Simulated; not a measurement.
This script makes vertical energies of changing the electron count of C2H7NSSi, SMILES [SiH3]CN=CS with the program through its Python package.

`c2h7nssi_ip.py`
```python
# -*- coding: utf-8 -*-
import dft


def energy(molecule, charge=0, unpaired=0):
    calc = molecule.calculation().basis(gaussian="STO-3G").functional("PBE")
    if charge:
        calc = calc.charge(charge)
    if unpaired:
        calc = calc.spin("collinear", total=unpaired)
    return calc.run(threads=1).report["free_energy_ev"]


def main():
    geometry_ang = [
        ("Si", [-0.5674, 0.3213, 1.9037]),
        ("C", [0.1716, 0.2804, 0.1925]),
        ("N", [-0.442, -0.8152, -0.5834]),
        ("C", [-0.0173, -1.0304, -1.7976]),
        ("S", [1.053, -0.1687, -2.7963]),
        ("H", [-0.0129, 1.5028, 2.6606]),
        ("H", [-2.052, 0.6232, 1.8009]),
        ("H", [-0.3434, -0.8684, 2.655]),
        ("H", [1.2558, 0.1471, 0.367]),
        ("H", [0.0077, 1.243, -0.2854]),
        ("H", [-0.5974, -1.8838, -2.2819]),
        ("H", [1.6214, 0.5936, -1.8012]),
    ]
    system = dft.Crystal.molecule()
    for symbol, xyz in geometry_ang:
        system = system.atom(symbol, xyz)

    parent = energy(system, 0, 0)
    cation = energy(system, 1, 1)
    print(f"E(N)   = {parent:.5f} eV")
    print(f"E(N-1) = {cation:.5f} eV  (1 unpaired)")
    print(f"vertical ionisation energy {cation - parent:.3f} eV")


if __name__ == "__main__":
    main()
```

What does it cost to change the electron count at this fixed geometry?

At this unrelaxed geometry removing an electron costs 6.53 eV.

The run itself:

`python c2h7nssi_ip.py` gives:
```text
E(N)   = -22119.22360 eV
E(N-1) = -22112.69085 eV  (1 unpaired)
vertical ionisation energy 6.533 eV
```

Notes:
- These settings explore the input space; basis and method may be short of convergence.
- The geometry is a force-field or estimated start, not a minimum of this method, and the basis set is short of its limit. All parts are taken at fixed geometry, without zero-point energy. At an unrelaxed start these energies can be a whole eV from those at the minimum, and a small affinity can change sign.
- It ran for 3.9 s on 1 thread of AMD EPYC 9R45 96-Core Processor (Zen 5), with other jobs on the host, peak memory 0.19 GiB.
